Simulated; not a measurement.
# SnGeSe2: the cell at several levels of theory

Cell and atoms of SnGeSe2, ordered on the rocksalt lattice (R-3m) with 4 atoms a cell are relaxed in turn with PBE and r2SCAN. This is a trial cell built on a prototype, not taken from a measured structure, and it needn't be the compound's ground state.

Code: an electronic-structure code. PAW datasets, plane waves, zero pressure. No spin polarisation. The prototype was imposed, so other structures may be more stable.

## Step 1: The system as given

This is the cell as the run starts from it, not yet at rest; its lengths are not the crystal's.

It is trigonal, R-3m (No. 166); conventional cell a = 3.699 Å, c = 18.119 Å, 17.89 Å³ an atom. Near Ge stand 6 Se at 2.62 Å; near Sn stand 6 Se at 2.62 Å; near Se stand 3 Ge at 2.62 Å and 3 Sn at 2.62 Å.

Structure file:

```cif
data_structure
_symmetry_space_group_name_H-M 'R-3m:H'
_symmetry_Int_Tables_number 166
_cell_length_a 3.6985
_cell_length_b 3.6985
_cell_length_c 18.1189
_cell_angle_alpha 90.000
_cell_angle_beta 90.000
_cell_angle_gamma 120.000
_cell_volume 214.64
loop_
_atom_site_label
_atom_site_type_symbol
_atom_site_symmetry_multiplicity
_atom_site_Wyckoff_symbol
_atom_site_fract_x
_atom_site_fract_y
_atom_site_fract_z
_atom_site_occupancy
Ge1 Ge 3 a 0.00000 0.00000 0.00000 1
Sn1 Sn 3 b 0.66667 0.33333 0.83333 1
Se1 Se 6 c 0.33333 0.66667 0.91667 1
```

## Step 2: Relaxing with PBE

Input file input.yaml:

```yaml
crystal:
  lattice:
    - [1.849254292, 1.0676674633, 6.0396392267]
    - [-1.849254292, 1.0676674633, 6.0396392267]
    - [0.0, -2.1353349266, 6.0396392267]
  atoms:
    - { symbol: Ge, position: [1.0, 0.0, 0.0] }
    - { symbol: Sn, position: [0.5, 0.5, 0.5] }
    - { symbol: Se, position: [0.25, 0.25, 0.25] }
    - { symbol: Se, position: [0.75, 0.75, 0.75] }
kpoints:
  mp_grid: { grid: [8, 8, 8] }
hamiltonian:
  xc: pbe
scf:
  occupations: { method: fermi_dirac, width: 0.02 }
relax:
  f_tol: 0.005
  cell: {}
output:
  write_density: true
  write_potential: true
  elf: true
  volumetric_format: npy
```

The run is started by

```console
$ dft run input.yaml --threads 2 --pin off --max-ram 2211MiB --backend cpu --events-out ev --progress --plain --runs-dir out
```

The log of the run:

```text
Warning: RAYON_NUM_THREADS=2 ignored (pool sized by the plan → 2); use --threads N
basis.fft_grid_basis auto: the FFT boxes are laid along the combinations [[1, -1, 0], [0, 1, 0], [0, -1, 1]] of the cell's own vectors, 3.699, 6.406 and 3.699 Å long. The dense box has 25×45×25 points. Along the cell's own vectors, as sized, it would have 45×45×45, 3.24 times as many. Of the 12 symmetry operations that the crystal satisfies within crystal.symmetry.tolerance (time reversal apart; of a slab, those that keep its plane) the dense box along the cell's own vectors carries 12, and the one as laid loses 8 of those. basis.fft_grid_basis: typed keeps the cell's own vectors: state it where this run's energies or levels are differenced outside the engine with another run's, or held beside a run that keeps those vectors. Those combinations have planes normal to reciprocal vector 3, as the cell's own vectors have. Each planar average written beside output.write_density, output.write_potential has a row for each plane of the box: 25. The volumetric files lie along those combinations, not along the cell's own vectors: a cube or XSF file states them, and fields.json those of NumPy files.
Engine: dft, aarch64-unknown-linux-gnu
Pseudopotentials: kind: paw
Pseudopotential: Ge, paw, valence charge 14, recommended cutoff 420 eV (normal), Ge.paw
Pseudopotential: Sn, paw, valence charge 14, recommended cutoff 420 eV (normal), Sn.paw
Pseudopotential: Se, paw, valence charge 16, recommended cutoff 420 eV (normal), Se.paw
Functional definition: PBE
  parameter kappa = 0.804
  parameter beta = 0.06672455060314922
  exchange = pbe_x(kappa = kappa, mu = beta*pi^2/3)
  correlation = pbe_c(beta = beta)
Crystal: 4 atoms, lattice volume = 71.548 Å³
Basis set: ecut = 420 eV, 1425 PW (Γ), FFT grids on a1−a2, a2, −a2+a3, exchange–correlation on 50×90×50 points (8 copies of the dense FFT grid, shifted against one another)
Bands: 36, of which v1, the nominal top of the filled ones, is band 30 counted from 1 (29 counted from 0)
Symmetry: 12 space group operations
Space group: R-3m (ITA 166), of the structure as read, at distance tolerance 4.2e-5 Å
k-points: 65 of 512
Non-local potential: Ge, projectors of the file, l = 0: 2, l = 1: 2, l = 2: 3, l = 3: 1
Non-local potential: Sn, projectors of the file, l = 0: 2, l = 1: 2, l = 2: 2, l = 3: 2
Non-local potential: Se, projectors of the file, l = 0: 2, l = 1: 2, l = 2: 3, l = 3: 1
PAW form: soft (Blöchl's): semilocal exchange-correlation on the pseudo side does not see the compensation charge
PAW one-centre angular grid: Ge, 590 points (default); XC on 64 Gauss nodes
PAW one-centre angular grid: Sn, 590 points (default); XC on 64 Gauss nodes
PAW one-centre angular grid: Se, 590 points (default); XC on 64 Gauss nodes
Initial density: superposition of atomic densities (neutral atoms: chi_scale 0, normalization atom), corrected by the library's trained network
Initial wavefunctions: pseudopotential atomic-orbital guess
Functional: x = pbe(κ = 0.804, μ = 0.2195149727645171), c = pbe(β = 0.06672455060314922)
SCF iter   1: F=—  HF=-21255.901476 eV  |F-HF|=—  |Δ(HF+E_count)|=         —  Δρ=1.94e-3  dr2=2.64e-3  ethr=1.77e-3  ⟨swp⟩=6.9  Hψ=9590  notcnv=0
preconditioner: auto → Kerker (q_TF=auto, 2.649 Å⁻¹)  [metal: Δε(μ)=0.008 eV  Ē_g=18.957 eV  σ=0.020 eV  W_gap=0.10  n_scr=28 (ndim 8)  ℏωp=27.8 eV  f_vac=0.000  D(μ)=1.02/eV (n_scr^D=2)]
SCF iter   2: F=—  HF=-21255.899628 eV  |F-HF|=—  |Δ(HF+E_count)|=   1.85e-3  Δρ=1.06e-3  dr2=8.56e-4  ethr=4.39e-6  ⟨swp⟩=2.0  Hψ=4992  notcnv=0  defer=38
SCF iter   3: F=—  HF=-21255.899613 eV  |F-HF|=—  |Δ(HF+E_count)|=   1.51e-5  Δρ=4.65e-4  dr2=2.50e-4  ethr=1.43e-6  ⟨swp⟩=2.0  Hψ=3576  notcnv=0  defer=38
SCF iter   4: F=—  HF=-21255.899600 eV  |F-HF|=—  |Δ(HF+E_count)|=   1.27e-5  Δρ=1.25e-4  dr2=2.91e-5  ethr=4.17e-7  ⟨swp⟩=2.0  Hψ=2731  notcnv=0  defer=38
SCF iter   5: F=—  HF=-21255.899574 eV  |F-HF|=—  |Δ(HF+E_count)|=   2.55e-5  Δρ=7.45e-5  dr2=7.89e-6  ethr=4.84e-8  ⟨swp⟩=2.9  Hψ=3516  notcnv=0  defer=38
SCF iter   6: F=—  HF=-21255.899573 eV  |F-HF|=—  |Δ(HF+E_count)|=   1.56e-6  Δρ=2.19e-5  dr2=5.18e-7  ethr=1.31e-8  ⟨swp⟩=2.0  Hψ=3568  notcnv=0  defer=38
SCF iter   7: F=-21255.899573 eV  HF=-21255.899573 eV  |F-HF|=6.77e-8  |Δ(HF+E_count)|=   1.34e-7  Δρ=8.80e-6  dr2=7.56e-8  ethr=1.67e-10  ⟨swp⟩=8.7  Hψ=17716  notcnv=0
SCF 1 converged in 7 iterations: F = -21255.899573 eV  dr2 = 7.56e-8
relax step   1: F+E_penalty+E_count = -21255.89957258 eV  Δ(F+E_penalty+E_count) = +0.000e0 eV  max|allowed force component| = 1.687e0 eV/Å  Δτ_max = 0.0000 Å  P = +38.083 GPa  Ω = 71.548 Å³  (7 SCF iters, dr2 threshold 1.00e-7 eV, accepted)
Crystal: 4 atoms, lattice volume = 82.416 Å³
Basis set: ecut = 420 eV, 1629 PW (Γ), FFT grids on a1−a2, a2, −a2+a3, exchange–correlation on 50×90×50 points (8 copies of the dense FFT grid, shifted against one another)
Initial density: handed on by an earlier stage of this run
Initial wavefunctions: those handed on with the density
iter 1 solved again at ethr=1.54e-4 eV; its pass at ethr=3.10e-3 eV (dr2=9.22e-2 eV) is discarded
SCF iter   1: F=—  HF=-21257.829820 eV  |F-HF|=—  |Δ(HF+E_count)|=         —  Δρ=8.52e-3  dr2=9.10e-2  ethr=1.54e-4  ⟨swp⟩=2.1  Hψ=15564  notcnv=0
preconditioner: auto → Resta (q_TF=auto, 2.588 Å⁻¹)  ε∞=3.0  [insulator: Δε(μ)=0.082 eV  Ē_g=18.253 eV  σ=0.020 eV  W_gap=0.77  n_scr=28 (ndim 8)  ℏωp=25.9 eV  f_vac=0.007  D(μ)=0.24/eV (n_scr^D=0)  ε∞_Penn≈3.0]
SCF iter   2: F=—  HF=-21257.812017 eV  |F-HF|=—  |Δ(HF+E_count)|=   1.78e-2  Δρ=3.83e-3  dr2=1.23e-2  ethr=1.52e-4  ⟨swp⟩=3.1  Hψ=3509  notcnv=0
SCF iter   3: F=—  HF=-21257.811658 eV  |F-HF|=—  |Δ(HF+E_count)|=   3.59e-4  Δρ=1.42e-3  dr2=1.76e-3  ethr=2.05e-5  ⟨swp⟩=3.0  Hψ=4570  notcnv=0
SCF iter   4: F=—  HF=-21257.812005 eV  |F-HF|=—  |Δ(HF+E_count)|=   3.47e-4  Δρ=4.46e-4  dr2=2.04e-4  ethr=2.93e-6  ⟨swp⟩=2.0  Hψ=4663  notcnv=0
SCF iter   5: F=—  HF=-21257.812051 eV  |F-HF|=—  |Δ(HF+E_count)|=   4.58e-5  Δρ=1.28e-4  dr2=1.26e-5  ethr=3.40e-7  ⟨swp⟩=2.0  Hψ=4291  notcnv=0
SCF iter   6: F=—  HF=-21257.812057 eV  |F-HF|=—  |Δ(HF+E_count)|=   6.63e-6  Δρ=4.85e-5  dr2=2.24e-6  ethr=2.11e-8  ⟨swp⟩=2.0  Hψ=4291  notcnv=0
SCF iter   7: F=-21257.812059 eV  HF=-21257.812059 eV  |F-HF|=1.19e-7  |Δ(HF+E_count)|=   1.72e-6  Δρ=1.23e-5  dr2=1.03e-7  ethr=6.67e-10  ⟨swp⟩=10.1  Hψ=20005  notcnv=0
SCF 2 converged in 7 iterations: F = -21257.812059 eV  dr2 = 1.03e-7
relax step   2: F+E_penalty+E_count = -21257.81205929 eV  Δ(F+E_penalty+E_count) = -1.912e0 eV  max|allowed force component| = 4.207e-1 eV/Å  Δτ_max = 0.0758 Å  P = +16.391 GPa  Ω = 82.416 Å³  energy of the carried Pulay correction = -3.580e-3 eV  (7 SCF iters, dr2 threshold 4.00e-7 eV, accepted)
Crystal: 4 atoms, lattice volume = 93.275 Å³
Basis set: ecut = 420 eV, 1853 PW (Γ), FFT grids on a1−a2, a2, −a2+a3, exchange–correlation on 50×90×50 points (8 copies of the dense FFT grid, shifted against one another)
iter 1 solved again at ethr=1.03e-4 eV; its pass at ethr=3.10e-3 eV (dr2=6.20e-2 eV) is discarded
SCF iter   1: F=—  HF=-21258.510335 eV  |F-HF|=—  |Δ(HF+E_count)|=         —  Δρ=5.72e-3  dr2=5.90e-2  ethr=1.03e-4  ⟨swp⟩=2.2  Hψ=14613  notcnv=0
preconditioner: auto → Resta (q_TF=auto, 2.535 Å⁻¹)  ε∞=4.4  [insulator: Δε(μ)=0.395 eV  Ē_g=9.272 eV  σ=0.020 eV  W_gap=1.00  n_scr=28 (ndim 8)  ℏωp=17.2 eV  f_vac=0.016  D(μ)=0.00/eV (n_scr^D=0)  ε∞_Penn≈4.4]
SCF iter   2: F=—  HF=-21258.496910 eV  |F-HF|=—  |Δ(HF+E_count)|=   1.34e-2  Δρ=2.65e-3  dr2=1.15e-2  ethr=9.83e-5  ⟨swp⟩=3.2  Hψ=3584  notcnv=0
SCF iter   3: F=—  HF=-21258.495165 eV  |F-HF|=—  |Δ(HF+E_count)|=   1.74e-3  Δρ=9.82e-4  dr2=1.20e-3  ethr=1.91e-5  ⟨swp⟩=3.6  Hψ=4716  notcnv=0
SCF iter   4: F=—  HF=-21258.495287 eV  |F-HF|=—  |Δ(HF+E_count)|=   1.21e-4  Δρ=3.86e-4  dr2=1.98e-4  ethr=2.00e-6  ⟨swp⟩=2.0  Hψ=4129  notcnv=0
SCF iter   5: F=—  HF=-21258.495382 eV  |F-HF|=—  |Δ(HF+E_count)|=   9.59e-5  Δρ=1.10e-4  dr2=1.12e-5  ethr=3.30e-7  ⟨swp⟩=2.0  Hψ=3800  notcnv=0
SCF iter   6: F=—  HF=-21258.495398 eV  |F-HF|=—  |Δ(HF+E_count)|=   1.58e-5  Δρ=2.88e-5  dr2=1.10e-6  ethr=1.86e-8  ⟨swp⟩=2.0  Hψ=4290  notcnv=0
SCF iter   7: F=-21258.495397 eV  HF=-21258.495397 eV  |F-HF|=1.81e-7  |Δ(HF+E_count)|=   1.55e-6  Δρ=1.78e-5  dr2=2.00e-7  ethr=6.67e-10  ⟨swp⟩=9.8  Hψ=21791  notcnv=0
SCF 3 converged in 7 iterations: F = -21258.495397 eV  dr2 = 2.00e-7
relax step   3: F+E_penalty+E_count = -21258.49539690 eV  Δ(F+E_penalty+E_count) = -6.833e-1 eV  max|allowed force component| = 1.323e-1 eV/Å  Δτ_max = 0.0180 Å  P = +4.639 GPa  Ω = 93.275 Å³  energy of the carried Pulay correction = -6.691e-3 eV  (7 SCF iters, dr2 threshold 4.00e-7 eV, accepted)
[... from here on, the SCF cycles and remarks between the steps are left out ...]
relax step   4: F+E_penalty+E_count = -21258.58202832 eV  Δ(F+E_penalty+E_count) = -8.663e-2 eV  max|allowed force component| = 4.091e-2 eV/Å  Δτ_max = 0.0086 Å  P = +0.904 GPa  Ω = 98.384 Å³  energy of the carried Pulay correction = -8.019e-3 eV  (6 SCF iters, dr2 threshold 4.00e-7 eV, accepted)
relax step   5: F+E_penalty+E_count = -21258.58585720 eV  Δ(F+E_penalty+E_count) = -3.829e-3 eV  max|allowed force component| = 6.382e-3 eV/Å  Δτ_max = 0.0043 Å  P = +0.059 GPa  Ω = 99.705 Å³  energy of the carried Pulay correction = -8.350e-3 eV  (6 SCF iters, dr2 threshold 4.00e-7 eV, accepted)
relax step   6: F+E_penalty+E_count = -21258.58586010 eV  Δ(F+E_penalty+E_count) = -2.897e-6 eV  max|allowed force component| = 1.811e-3 eV/Å  Δτ_max = 0.0007 Å  P = -0.001 GPa  Ω = 99.799 Å³  energy of the carried Pulay correction = -8.373e-3 eV  (5 SCF iters, dr2 threshold 1.53e-8 eV, accepted)
relax step   7: F+E_penalty+E_count = -21258.61112203 eV  Δ(F+E_penalty+E_count) = -2.526e-2 eV  max|allowed force component| = 8.561e-4 eV/Å  Δτ_max = 0.0000 Å  P = +0.492 GPa  Ω = 99.799 Å³  stress off target by 5.09e-1 GPa  SCF on the basis re-selected at this cell (its energy is not comparable with the rows above)  (10 SCF iters)
relax step   8: F+E_penalty+E_count = -21258.61236055 eV  Δ(F+E_penalty+E_count) = -1.239e-3 eV  max|allowed force component| = 1.034e-2 eV/Å  Δτ_max = 0.0013 Å  P = +0.077 GPa  Ω = 100.565 Å³  energy of the carried Pulay correction = -9.916e-5 eV  (5 SCF iters, dr2 threshold 4.00e-7 eV, accepted)
relax step   9: F+E_penalty+E_count = -21258.61232095 eV  Δ(F+E_penalty+E_count) = +3.960e-5 eV  max|allowed force component| = 2.123e-2 eV/Å  Δτ_max = 0.0049 Å  P = +0.015 GPa  Ω = 100.694 Å³  energy of the carried Pulay correction = -1.163e-4 eV  (5 SCF iters, dr2 threshold 2.14e-8 eV, rejected (line search))
relax step  10: F+E_penalty+E_count = -21258.61239938 eV  Δ(F+E_penalty+E_count) = -3.883e-5 eV  max|allowed force component| = 1.374e-3 eV/Å  Δτ_max = 0.0014 Å  P = +0.016 GPa  Ω = 100.684 Å³  energy of the carried Pulay correction = -1.150e-4 eV  (7 SCF iters, accepted)
Basis set: ecut = 420 eV, 1925 PW (Γ), FFT grids on a1−a2, a2, −a2+a3, exchange–correlation on 60×100×60 points (8 copies of the dense FFT grid, shifted against one another)
iter 1 solved again at ethr=6.57e-8 eV; its pass at ethr=3.10e-3 eV (dr2=3.94e-5 eV) is discarded
SCF iter   1: F=—  HF=-21258.611040 eV  |F-HF|=—  |Δ(HF+E_count)|=         —  Δρ=3.08e-4  dr2=2.05e-6  ethr=6.57e-8  ⟨swp⟩=3.4  Hψ=16055  notcnv=0
preconditioner: auto → Resta (q_TF=auto, 2.503 Å⁻¹)  ε∞=4.5  [insulator: Δε(μ)=0.255 eV  Ē_g=8.820 eV  σ=0.020 eV  W_gap=1.00  n_scr=28 (ndim 8)  ℏωp=16.5 eV  f_vac=0.014  D(μ)=0.00/eV (n_scr^D=0)  ε∞_Penn≈4.5]
SCF iter   2: F=—  HF=-21258.612139 eV  |F-HF|=—  |Δ(HF+E_count)|=   1.10e-3  Δρ=1.56e-4  dr2=5.11e-7  ethr=3.42e-9  ⟨swp⟩=2.0  Hψ=2928  notcnv=0
SCF iter   3: F=—  HF=-21258.612511 eV  |F-HF|=—  |Δ(HF+E_count)|=   3.72e-4  Δρ=7.34e-6  dr2=1.10e-8  ethr=8.52e-10  ⟨swp⟩=2.0  Hψ=2915  notcnv=0
SCF iter   4: F=—  HF=-21258.612512 eV  |F-HF|=—  |Δ(HF+E_count)|=   7.10e-7  Δρ=1.08e-6  dr2=4.92e-10  ethr=1.83e-11  ⟨swp⟩=2.0  Hψ=4290  notcnv=0
SCF iter   5: F=—  HF=-21258.612512 eV  |F-HF|=—  |Δ(HF+E_count)|=   1.10e-8  Δρ=3.56e-7  dr2=1.63e-10  ethr=1.00e-12  ⟨swp⟩=6.0  Hψ=10971  notcnv=0
SCF iter   6: F=-21258.612512 eV  HF=-21258.612512 eV  |F-HF|=1.46e-11  |Δ(HF+E_count)|=  2.84e-10  Δρ=1.51e-7  dr2=3.29e-11  ethr=1.00e-12  ⟨swp⟩=4.9  Hψ=11220  notcnv=0
SCF 11 converged in 6 iterations: F = -21258.612512 eV  dr2 = 3.29e-11
relax step  11: F+E_penalty+E_count = -21258.61251194 eV  Δ(F+E_penalty+E_count) = -1.126e-4 eV  max|allowed force component| = 1.398e-3 eV/Å  Δτ_max = 0.0000 Å  P = +0.014 GPa  Ω = 100.684 Å³  stress off target by 2.10e-2 GPa  SCF on the basis re-selected at this cell (its energy is not comparable with the rows above)  (6 SCF iters)
basis re-selected at this cell: Δ(F+E_penalty+E_count) = -1.126e-4 eV, ΔP = -0.001 GPa vs the last step (what re-selecting the basis moved, of the pressure what is left beyond the Pulay correction that the steps carried, after the strain that the cell walked since its last selection, with what the two solves' SCF thresholds leave and, on support functions, any second-order correction that the steps lacked; it is no measure of the basis error at this ecutwfc). The dense FFT grid was sized anew with the basis: this SCF ran on 30×50×30 points, the steps before it on 30×48×30, so part of this shift can come from that change (see relax.cell in the input reference). This SCF's stress stands 2.10e-2 GPa from its target on what of the cell is left free (relax.cell.stress_tol is 5.00e-2 GPa) and its largest allowed force component is 1.40e-3 eV/Å (relax.f_tol is 5.00e-3 eV/Å): within both
SCF converged after 6 iterations
Free energy (F): -21258.612512 eV
Harris-Foulkes:  -21258.612512 eV  (|F-HF|=1.46e-11)
Internal energy: -21258.612507 eV  (E = F + TS)
E sigma→0 (E₀):  -21258.612510 eV
Entropy (-TS):   -0.000005 eV (-0.001 meV/atom)
Fermi energy:    9.209119 eV
--- Per-component energies (eV) ---
  E_band       = -995.711475
  E_kinetic    = 529.440745
  E_local      = -7989.171591  (includes V_loc(G=0)·N_el)
  E_nonlocal   = -810.991971
  E_hartree    = 3922.529770
  E_xc         = -666.651325
  E_vxc        = -356.401403  (∫ρ·V_xc dr)
  E_paw        = -9969.267500  (= ΣΔE_a)
  E_vpaw       = -213.646062  (= ΣTr[D̂ρ^β])
  E_aug_tail   = -0.000886  (compensation charges beyond the density's cutoff)
  E_ewald      = -6274.499750
  E_smearing   = -0.000005  (= −TS)
  E_closure    = 0.000000  (closes the sum)
  Σ components = -21258.612512   (vs F -21258.612512, Δ=0.00e0)
--- Forces (eV/Å), atoms counted from 1 ---
  atom   1  Ge     0.00000000    -0.00000000     0.00000000
  atom   2  Sn     0.00000000     0.00000000     0.00000000
  atom   3  Se     0.00000000     0.00000000    -0.00139827
  atom   4  Se     0.00000000    -0.00000000     0.00139827
  max |Σ_I F_I| component: 2.10e-30 eV/Å
--- Stress (GPa, compression-positive) ---
        0.011186       0.000000       0.000000
        0.000000       0.011186      -0.000000
        0.000000      -0.000000       0.020954
  P = ⅓ Tr σ = 0.0144 GPa (0.144 kbar)
--- Band table (eV; the first three rows and the last of 65) ---
  k-point 0: bands = ["-38.7265", "-38.7265", "-38.7265", "-38.7265", "-38.7253", "-38.7252", "-38.7248", "-38.7248", "-38.7247", "-38.7247", "-15.9759", "-15.9759", "-15.9745", "-15.9725", "-15.9725", "-12.6507", "-12.6507", "-12.6397", "-12.6342", "-12.6342", "-5.1377", "-3.9797", "0.4093", "3.6509", "6.8720", "6.8733", "6.8733", "7.1245", "7.1245", "9.0914", "9.3534", "10.0801", "10.0801", "13.2201", "13.2679", "13.2679"]
  k-point 1: bands = ["-38.7265", "-38.7265", "-38.7265", "-38.7265", "-38.7252", "-38.7252", "-38.7248", "-38.7248", "-38.7247", "-38.7247", "-15.9764", "-15.9757", "-15.9742", "-15.9726", "-15.9723", "-12.6519", "-12.6480", "-12.6381", "-12.6360", "-12.6345", "-5.0211", "-3.9271", "0.5546", "3.1414", "5.9799", "6.6544", "6.8046", "6.9412", "7.5076", "8.2235", "9.9816", "10.4903", "11.7177", "11.9203", "12.9887", "13.0209"]
  k-point 2: bands = ["-38.7265", "-38.7265", "-38.7265", "-38.7264", "-38.7252", "-38.7252", "-38.7248", "-38.7247", "-38.7247", "-38.7246", "-15.9775", "-15.9753", "-15.9737", "-15.9726", "-15.9716", "-12.6556", "-12.6421", "-12.6403", "-12.6346", "-12.6336", "-4.6955", "-3.8054", "0.8644", "2.3016", "4.5586", "6.2211", "6.5110", "6.5938", "7.3343", "8.2374", "10.2818", "11.1699", "11.3006", "12.6058", "12.6617", "13.7229"]
  k-point 64: bands = ["-38.7265", "-38.7265", "-38.7265", "-38.7265", "-38.7252", "-38.7252", "-38.7248", "-38.7248", "-38.7247", "-38.7247", "-15.9759", "-15.9759", "-15.9745", "-15.9725", "-15.9725", "-12.6507", "-12.6507", "-12.6396", "-12.6342", "-12.6342", "-4.8010", "-4.4975", "1.6748", "2.1382", "6.9319", "6.9319", "6.9782", "6.9782", "7.5475", "8.4316", "10.9644", "11.0260", "11.0260", "11.3033", "11.6682", "11.6682"]
--- Relaxed structure (9 steps of the walk, 8 accepted, 2 SCFs on fresh bases) ---
  F+E_penalty+E_count = -21258.61251194 eV   max|allowed force component| = 1.398e-3 eV/Å   (the final SCF, on the basis selected at the relaxed cell)
  cell:  # Å, volume = 100.6836 Å³
    - [2.069599557260255, 1.1948838614989397, 6.785714433201481]
    - [-2.069599557260255, 1.1948838614989397, 6.785714433201481]
    - [-1.6155571841636873e-33, -2.3897677229978784, 6.785714433201481]
  atoms:
    - { symbol: Ge, position: [1.0, 0.0, 0.0] }
    - { symbol: Sn, position: [0.5, 0.5, 0.49999999999999994] }
    - { symbol: Se, position: [0.25592111252627425, 0.25592111252627425, 0.2559211125262742] }
    - { symbol: Se, position: [0.7440788874737259, 0.7440788874737259, 0.7440788874737259] }
```

Run time: 2.2 min. Hardware: 2 threads of Arm Neoverse N1, shared host; peak memory 0.53 GiB.

The steps:

| step | energy change (meV/atom) | largest force (eV/Å) | pressure (GPa) | volume (Å³/atom) |
| --- | --- | --- | --- | --- |
| 1 | 0.0 | 1.6870 | 38.08 | 17.887 |
| 2 | -478.1 | 0.4207 | 16.39 | 20.604 |
| 3 | -649.0 | 0.1323 | 4.64 | 23.319 |
| 4 | -670.6 | 0.0409 | 0.90 | 24.596 |
| 5 | -671.6 | 0.0064 | 0.06 | 24.926 |
| 6 | -671.6 | 0.0018 | 0.00 | 24.950 |
| 7 | -677.9 | 0.0009 | 0.49 | 24.950 |
| 8 | -678.2 | 0.0103 | 0.08 | 25.141 |
| 9* | -678.2 | 0.0212 | 0.01 | 25.173 |
| 10 | -678.2 | 0.0014 | 0.02 | 25.171 |
| 11 | -678.2 | 0.0014 | 0.01 | 25.171 |

A star marks a trial step that the optimiser took back.

Step 7 solves the same cell on a plane-wave basis chosen anew, so the energy can jump there without a move.

The table lists every geometry solved, with passes on a fresh basis, whose energies don't compare exactly with the rows above.

|  | before | after | change |
| --- | --- | --- | --- |
| a (Å) | 3.699 | 4.139 | +11.92 % |
| c (Å) | 18.119 | 20.357 | +12.35 % |
| volume (Å³/atom) | 17.887 | 25.171 | +40.72 % |
| shortest distance (Å) | 2.615 | 2.863 | +9.46 % |
| space group | R-3m | R-3m | same |

Axes a, b and c in the maps are those of this run's conventional cell (a, b, c = 4.139, 4.139, 20.357 Å).

Density in a lattice plane of the grid's cell (edges 4.14 and 20.36 Å, at 0.000 of the third edge), which holds Ge and Sn and Se.

Values in e/Å³, 12 rows by 6 columns:
```
 0.05  0.07  0.18  0.30  0.18  0.07
 0.06  0.07  0.14  0.24  0.14  0.07
36.54  1.87  0.19  0.06  0.19  1.87
 0.09  0.09  0.14  0.20  0.13  0.08
 0.06  0.08  0.18  0.30  0.18  0.08
16.41  2.38  0.15  0.06  0.15  2.38
 0.06  0.08  0.18  0.30  0.18  0.08
 0.09  0.08  0.13  0.20  0.14  0.09
36.54  1.87  0.19  0.06  0.19  1.87
 0.06  0.07  0.14  0.24  0.14  0.07
 0.05  0.07  0.18  0.30  0.18  0.07
56.22  1.51  0.13  0.06  0.13  1.51
```
Columns run along the first of these edges and rows up along the second, over one cell in 6 and 12 even steps from the bottom left corner. Atoms in the plane (fractional): Ge at (0.00, 0.00), Sn at (1.00, 0.50), Se at (1.00, 0.26), Se at (0.00, 0.74).

ELF in the same plane.

Ten even steps from ' ' (0.01) to '@' (0.77):
```
++====##====
  ..++##++..
    ------  
@@##------##
..@@**  **@@
@@@@------@@
    --==--  
  ..**%%**..
==----**----
  ----  ----
==----**----
  ..**%%**..
    --==--  
@@@@------@@
..@@**  **@@
@@##------##
    ------  
  ..++##++..
++====##====
====--  --==
```
Columns run along the first of these edges and rows up along the second, over one cell in 6 and 20 even steps from the bottom left corner. Atoms in the plane (fractional): Ge at (0.00, 0.00), Sn at (1.00, 0.50), Se at (1.00, 0.26), Se at (0.00, 0.74).

Both are smooth fields of the valence electrons: close to the nuclei they are not physical.

The highest ELF values outside the cores: 0.80 in the shell around Se, 0.8 Å from Se.

[end of part 1 of 2]
